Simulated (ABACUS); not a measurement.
# NiMoIrPdW (P3m1) in ABACUS: notebook

One crystal, NiMoIrPdW, is run at these levels: PBE; tasks: single point, relaxation of cell and atoms.

Everything below comes from runs of ABACUS 3.10.1. Logs are shortened: lines on timing, memory, paths and dates and some standing lists are left out, and cuts for length are marked.

## 1. Starting point

It takes space group P3m1 (No. 156, trigonal). The conventional cell has a = 4.147 Å, b = 4.147 Å, c = 5.416 Å, α = 90.00°, β = 90.00°, γ = 120.00°. Ir (site symmetry 3m) is surrounded by 3 Mo at 2.64 Å and 2 Pd at 2.65 to 2.76 Å and 3 Ni at 2.71 Å and 3 W at 2.77 Å. W (site symmetry 3m) is surrounded by 3 Ni at 2.40 Å and 1 Mo at 2.49 Å. Pd (site symmetry 3m) is surrounded by 2 Ir at 2.65 to 2.76 Å and 3 W at 2.76 Å and 3 Ni at 2.82 Å and 3 Mo at 2.85 Å. Around Mo (site symmetry 3m) lie 1 W at 2.49 Å and 3 Ir at 2.64 Å and 3 Pd at 2.85 Å. Ni (site symmetry 3m) has 3 W at 2.40 Å and 3 Ir at 2.71 Å as nearest neighbours.

The cell was built by a generator and needn't be a form met in nature.

## 2. Single point, PBE, collinear spin, ferromagnetic start (cell strained by +0.06 along c)

run_abacus.py reads:

```python
"""ABACUS run from a structure file: ASE reads it, the script writes STRU, KPT and INPUT."""
import re
import subprocess
from ase.io import read
from ase.units import Bohr

atoms = read("POSCAR")
atoms = atoms[(-atoms.numbers).argsort(kind="stable")]  # ABACUS lists atoms element by element
pseudo = {'Ir': 'Ir.upf', 'W': 'W.upf', 'Pd': 'Pd.upf', 'Mo': 'Mo.upf', 'Ni': 'Ni.upf'}
orbital = {'Ir': 'Ir_confined-atom_7au_3s2p2d1f.orb', 'W': 'W_confined-atom_7au_3s2p2d1f.orb', 'Pd': 'Pd_confined-atom_7au_3s2p2d1f.orb', 'Mo': 'Mo_confined-atom_7au_3s2p2d1f.orb', 'Ni': 'Ni_confined-atom_7au_3s2p2d1f.orb'}
magmoms = [0.6, 0.0, 0.0, 1.0, 1.0]
kmesh = [5, 5, 4]
params = {
    'suffix': 'NiMoIrPdW',
    'calculation': 'scf',
    'basis_type': 'lcao',
    'pseudo_dir': './',
    'orbital_dir': './',
    'symmetry': 1,
    'dft_functional': 'pbe',
    'ecutwfc': 100,
    'pseudo_rcut': 7,
    'nspin': 2,
    'nbands': 52,
    'ks_solver': 'genelpa',
    'smearing_method': 'fd',
    'smearing_sigma': 0.00367493,
    'scf_thr': 1e-07,
    'scf_nmax': 100,
    'mixing_type': 'broyden',
    'mixing_beta': 0.4,
    'cal_force': 1,
    'cal_stress': 1,
    'out_mul': 1,
    'out_chg': 1,
    'out_pot': 2,
    'out_elf': 1,
}

symbols = atoms.get_chemical_symbols()
elements = list(dict.fromkeys(symbols))
lines = ["ATOMIC_SPECIES"] + [f"{e} {atoms.get_masses()[symbols.index(e)]:.4f} {pseudo[e]}" for e in elements]
if orbital:
    lines += ["", "NUMERICAL_ORBITAL"] + [orbital[e] for e in elements]
lines += ["", "LATTICE_CONSTANT", f"{1 / Bohr:.10f}", "", "LATTICE_VECTORS"]
lines += [" ".join(f"{x:.10f}" for x in v) for v in atoms.cell]
lines += ["", "ATOMIC_POSITIONS", "Direct"]
for e in elements:
    lines += ["", e, "0.0", str(symbols.count(e))]
    for i, p in enumerate(atoms.get_scaled_positions(wrap=False)):
        if symbols[i] == e:
            mag = "" if magmoms is None else " mag " + " ".join(str(x) for x in (magmoms[i] if isinstance(magmoms[i], list) else [magmoms[i]]))
            lines.append(" ".join(f"{x:.10f}" for x in p) + " 1 1 1" + mag)
open("STRU", "w").write("\n".join(lines) + "\n")
open("KPT", "w").write("K_POINTS\n0\nGamma\n%d %d %d 0 0 0\n" % tuple(kmesh))
open("INPUT", "w").write("INPUT_PARAMETERS\n" + "".join(f"{k:<20s}{v}\n" for k, v in params.items()))

done = subprocess.run(['mpirun', '-np', '4', 'abacus'])
if done.returncode:
    raise SystemExit(done.returncode)
log = open("OUT.NiMoIrPdW/running_scf.log").read()
print("final energy (eV):", re.findall(r"FINAL_ETOT_IS (\S+)", log))
```

POSCAR reads:

```
NiMoIrPdW
1.0
    4.1467000000      0.0000000000      0.0000000000
   -2.0733500000      3.5911500000      0.0000000000
    0.0000000000      0.0000000000      5.7412674000
Ni Mo Pd Ir W
1 1 1 1 1
Direct
    0.0000000000      0.0000000000      0.0222100000
    0.6666700000      0.3333300000      0.4599600000
    0.3333300000      0.6666700000      0.7460100000
    0.3333300000      0.6666700000      0.2564100000
    0.6666700000      0.3333300000      0.9998500000
```

Potentials or basis: PseudoDojo NC SR 0.4.1 PBE standard, DZP LCAO (the cutoffs set its grid).

Command:

```console
$ OMP_NUM_THREADS=1 python run_abacus.py > log
```

running log:

```text
ABACUS v3.10.1

               Atomic-orbital Based Ab-initio Computation at UStc

 ------------------------------------------------------------------------------------

 READING GENERAL INFORMATION
                           global_out_dir = OUT.NiMoIrPdW/
                           global_in_card = INPUT
                               pseudo_dir = ./
                              orbital_dir = ./
                                    DSIZE = 4
                                    GSIZE = 1

 READING UNITCELL INFORMATION
                                    ntype = 5
                  lattice constant (Bohr) = 1.88973
              lattice constant (Angstrom) = 1

 READING ATOM TYPE 1
                               atom label = Ir
                      L=0, number of zeta = 3
                      L=1, number of zeta = 2
                      L=2, number of zeta = 2
                      L=3, number of zeta = 1
             number of atom for this type = 1
               magnetization of element 1 = 0.6

 READING ATOM TYPE 2
                               atom label = W
                      L=0, number of zeta = 3
                      L=1, number of zeta = 2
                      L=2, number of zeta = 2
                      L=3, number of zeta = 1
             number of atom for this type = 1
               magnetization of element 2 = 0

 READING ATOM TYPE 3
                               atom label = Pd
                      L=0, number of zeta = 3
                      L=1, number of zeta = 2
                      L=2, number of zeta = 2
                      L=3, number of zeta = 1
             number of atom for this type = 1
               magnetization of element 3 = 0

 READING ATOM TYPE 4
                               atom label = Mo
                      L=0, number of zeta = 3
                      L=1, number of zeta = 2
                      L=2, number of zeta = 2
                      L=3, number of zeta = 1
             number of atom for this type = 1
               magnetization of element 4 = 1

 READING ATOM TYPE 5
                               atom label = Ni
                      L=0, number of zeta = 3
                      L=1, number of zeta = 2
                      L=2, number of zeta = 2
                      L=3, number of zeta = 1
             number of atom for this type = 1
               magnetization of element 5 = 1

                        TOTAL ATOM NUMBER = 5
DIRECT COORDINATES
[... 309 lines left out ...]
         searching radius unit is (Bohr)) = 1.89
                         PeriodicBoundary = 1
                        Radius(unit:lat0) = 9.84
                                   glayer = [ 4, 4, 3 ]
                             glayer_minus = [ 3, 3, 2 ]

Find the coordinate range of the input atom(unit:lat0).
                                  min_tau = [ -18.7, -10.8, -11.4 ]
                                  max_tau = [ 20.7, 13.2, 17.2 ]
                                BoxNumber = [ 7, 7, 5 ]

 SETUP EXTENDED REAL SPACE GRID FOR GRID INTEGRATION
                          real space grid = [ 50, 50, 72 ]
                 big cell numbers in grid = [ 10, 10, 24 ]
             meshcell numbers in big cell = [ 5, 5, 3 ]
                        extended fft grid = [ 11, 11, 16 ]
                dimension of extened grid = [ 33, 33, 57 ]
                            UnitCellTotal = 75
              Atom number in sub-FFT-grid = 5
    Local orbitals number in sub-FFT-grid = 130
                                ParaV.nnr = 95147

                                 init_chg = atomic

 LCAO ALGORITHM --------------- ION=   1  ELEC=   1--------------------------------
          total magnetism (Bohr mag/cell) = 0.518597
       absolute magnetism (Bohr mag/cell) = 0.640705
                        nelec for spin up = 40.7593
                      nelec for spin down = 40.2407
[... 316 lines left out ...]
 Density error is 4.61811633403e-08
----------------------------------------------------------
     Energy           Rydberg                 eV
----------------------------------------------------------
 E_KohnSham     -1129.0137985319     -15361.0207806581
 E_KS(sigma->0) -1129.0128778769     -15361.0082545047
 E_Harris       -1129.0137942767     -15361.0207227628
 E_band         -70.5032306003       -959.2456635714
 E_one_elec     -480.3926622325      -6536.0774837507
 E_Hartree      282.0406323820       3837.3596679187
 E_xc           -182.2286905885      -2479.3485310823
 E_Ewald        -748.4312367831      -10182.9293814368
 E_entropy(-TS) -0.0018413099        -0.0250523068
 E_descf        0.0000000000         0.0000000000
 E_exx          0.0000000000         0.0000000000
 E_Fermi        1.2862878320         17.5008437838
----------------------------------------------------------

 charge density convergence is achieved
 final etot is -15361.020781 eV
 EFERMI = 17.500843784 eV
The vacuum level is 15.054237768 eV

 STATE ENERGY(eV) AND OCCUPATIONS    NSPIN == 2
SPIN UP :
 1/33 kpoint (Cartesian) = 0.0000 0.0000 0.0000 (2462 pws)
       1       -85.8965      0.0100000
       2       -74.8518      0.0100000
       3       -67.3501      0.0100000
       4       -56.8863      0.0100000
       5       -46.4086      0.0100000
       6       -46.4085      0.0100000
[... 314 lines left out ...]
      51        25.3275    4.17602e-70
      52        25.9757    9.77867e-76

[... levels at 60 further k points ...]

-------------------------------------------------
 Total Magnetism (uB)
-------------------------------------------------
                        Ir1        -0.0000000031
                         W1        -0.0000000141
                        Pd1        -0.0000000003
                        Mo1         0.0000000217
                        Ni1        -0.0000000063
-------------------------------------------------

 correction force for each atom along direction 1 is 0.00394265
 correction force for each atom along direction 2 is 0.00682884
 correction force for each atom along direction 3 is 3.48015e-06
------------------------------------------------------------------------------------------
 TOTAL-FORCE (eV/Angstrom)
------------------------------------------------------------------------------------------
                       Ir1         0.0003473664        -0.0002005522         0.5495520663
                        W1        -0.0004304897         0.0002485435         0.8058322963
                       Pd1         0.0002516669        -0.0001453001        -0.2578351989
                       Mo1        -0.0002913509         0.0001682116        -1.1024555908
                       Ni1         0.0001228072        -0.0000709028         0.0049064271
------------------------------------------------------------------------------------------

----------------------------------------------------------------
 TOTAL-STRESS (KBAR)
----------------------------------------------------------------
       -56.0766970690         0.0000202209        -0.0002208764
         0.0000202209       -56.0765969514         0.0001275229
        -0.0002208764         0.0001275229      -207.8241018597
----------------------------------------------------------------
 TOTAL-PRESSURE: -106.659132 KBAR

 --------------------------------------------
 !FINAL_ETOT_IS -15361.0207806580820034 eV
 --------------------------------------------
```

INPUT:

```text
INPUT_PARAMETERS
suffix              NiMoIrPdW
calculation         scf
basis_type          lcao
pseudo_dir          ./
orbital_dir         ./
symmetry            1
dft_functional      pbe
ecutwfc             100
pseudo_rcut         7
nspin               2
nbands              52
ks_solver           genelpa
smearing_method     fd
smearing_sigma      0.00367493
scf_thr             1e-07
scf_nmax            100
mixing_type         broyden
mixing_beta         0.4
cal_force           1
cal_stress          1
out_mul             1
out_chg             1
out_pot             2
out_elf             1
```

Run time: 60 s. Hardware: 4 MPI ranks of Intel Xeon Platinum 8375C at 2.90GHz (Ice Lake), shared host; peak memory 1.1 GiB.

Results:

* Free energy: -15361.0208 eV
* Pressure: -10.7 GPa
* Largest force: 1.102 eV/Å
* Band gap on the k mesh: none (metal or under the smearing width)
* Net moment: 0.00 μB per cell
* Absolute moment: 0.00 μB per cell
* Mulliken charges: Ir -0.25; W +0.24; Pd +0.23; Mo +0.02; Ni -0.24 e

Forces on the atoms (eV/Å):
```
Ir   0.000  0.000  0.550
W    0.000  0.000  0.806
Pd   0.000  0.000 -0.258
Mo   0.000  0.000 -1.102
Ni   0.000  0.000  0.005
```

Caveat: the atomic orbitals were generated for these runs and aren't a published set; Mulliken charges move with the basis; this set's palladium file may shift the pressure by some GPa; the basis of atomic orbitals isn't converged, which shifts pressures, moduli and gaps; forces of over 1 eV/Å show positions far from the minimum, so gaps and moduli don't describe the material at rest. Spin-orbit coupling is left out, which matters for the levels of Ir, W.

## 3. Relaxation of cell and atoms, PBE, collinear spin, ferromagnetic start

run_abacus.py, as its differences from that of step 2:

```diff
@@ -14,3 +14,3 @@
     'suffix': 'NiMoIrPdW',
-    'calculation': 'scf',
+    'calculation': 'cell-relax',
     'basis_type': 'lcao',
@@ -34,5 +34,7 @@
     'out_mul': 1,
-    'out_chg': 1,
-    'out_pot': 2,
-    'out_elf': 1,
+    'relax_nmax': 60,
+    'force_thr_ev': 0.01,
+    'relax_method': 'cg',
+    'out_stru': 1,
+    'stress_thr': 0.2,
 }
@@ -60,3 +62,3 @@
     raise SystemExit(done.returncode)
-log = open("OUT.NiMoIrPdW/running_scf.log").read()
+log = open("OUT.NiMoIrPdW/running_cell-relax.log").read()
 print("final energy (eV):", re.findall(r"FINAL_ETOT_IS (\S+)", log))
```

POSCAR, as its differences from that of step 2:

```diff
@@ -4,3 +4,3 @@
    -2.0733500000      3.5911500000      0.0000000000
-    0.0000000000      0.0000000000      5.7412674000
+    0.0000000000      0.0000000000      5.4162900000
 Ni Mo Pd Ir W
```

Potentials or basis: PseudoDojo NC SR 0.4.1 PBE standard, DZP LCAO (the cutoffs set its grid).

Command:

```console
$ OMP_NUM_THREADS=1 python run_abacus.py > log
```

Wall time 7.4 min (4 MPI ranks of Intel Xeon 6975P-C (Granite Rapids), shared host); peak memory 3.8 GiB.

Results (log left out):

| Property | Result |
| --- | --- |
| Free energy | -15361.3573 eV |
| Relaxed volume | 16.18 Å³/atom |
| Relaxed cell | a = 4.147 Å, b = 4.147 Å, c = 5.432 Å, α = 90.00°, β = 90.00°, γ = 120.00° |
| Space group after relaxing (to 0.05 Å) | P3m1 (No. 156) |
| Energy gained by relaxing | 0.3 meV/atom |
| Ionic steps | 17 |
| Pressure after relaxing | 0.0 GPa |
| Largest force after relaxing | 0.007 eV/Å |
| Net moment | 0.00 μB per cell |
| Absolute moment | 0.00 μB per cell |
| Mulliken charges | Ir -0.28; W +0.25; Pd +0.24; Mo +0.03; Ni -0.23 e |

Forces in eV/Å, atoms in the order of the input:
```
Ir   0.000  0.000 -0.007
W    0.000  0.000  0.002
Pd   0.000  0.000  0.001
Mo   0.000  0.000 -0.003
Ni   0.000  0.000  0.007
```

Step by step:
| step | energy change (eV) | largest force (eV/Å) | pressure (GPa) | volume (Å³) |
| --- | --- | --- | --- | --- |
| 1 | 0.0000 | 0.0964 | 0.66 | 80.66 |
| 2 | 0.0036 | 0.2577 | -1.72 | 81.46 |
| 3 | -0.0007 | 0.0808 | 0.14 | 80.83 |
| 4 | -0.0010 | 0.0390 | 0.07 | 80.87 |
| 5 | -0.0010 | 0.0443 | -0.04 | 80.93 |
| 6 | -0.0011 | 0.0276 | 0.10 | 80.88 |
| 7 | -0.0011 | 0.0268 | 0.08 | 80.89 |
| 8 | -0.0011 | 0.0226 | -0.17 | 80.97 |
| 9 | -0.0012 | 0.0119 | -0.04 | 80.93 |
| 10 | -0.0012 | 0.0122 | 0.01 | 80.91 |
| 11 | -0.0012 | 0.0125 | 0.01 | 80.91 |
| 12 | -0.0012 | 0.0102 | 0.03 | 80.90 |
| 13 | -0.0013 | 0.0130 | 0.06 | 80.90 |
| 14 | -0.0014 | 0.0134 | 0.05 | 80.90 |
| 15 | -0.0014 | 0.0142 | 0.01 | 80.92 |
| 16 | -0.0014 | 0.0125 | 0.01 | 80.92 |
| 17 | -0.0014 | 0.0070 | 0.00 | 80.92 |

Final structure:
```xyz
5
Lattice="4.1474 0.0000 0.0000 -2.0737 3.5918 0.0000 0.0000 0.0000 5.4322" Properties=species:S:1:pos:R:3 pbc="T T T"
Ir    0.0000    2.3945    1.4007
W     2.0737    1.1973    5.4279
Pd    0.0000    2.3945    4.0512
Mo    2.0737    1.1973    2.4908
Ni   -2.0737    3.5918    0.1253
```

Caveat: the atomic orbitals were generated for these runs and aren't a published set; Mulliken charges move with the basis; this set's palladium file may shift the pressure by some GPa; the basis of atomic orbitals isn't converged, which shifts pressures, moduli and gaps.
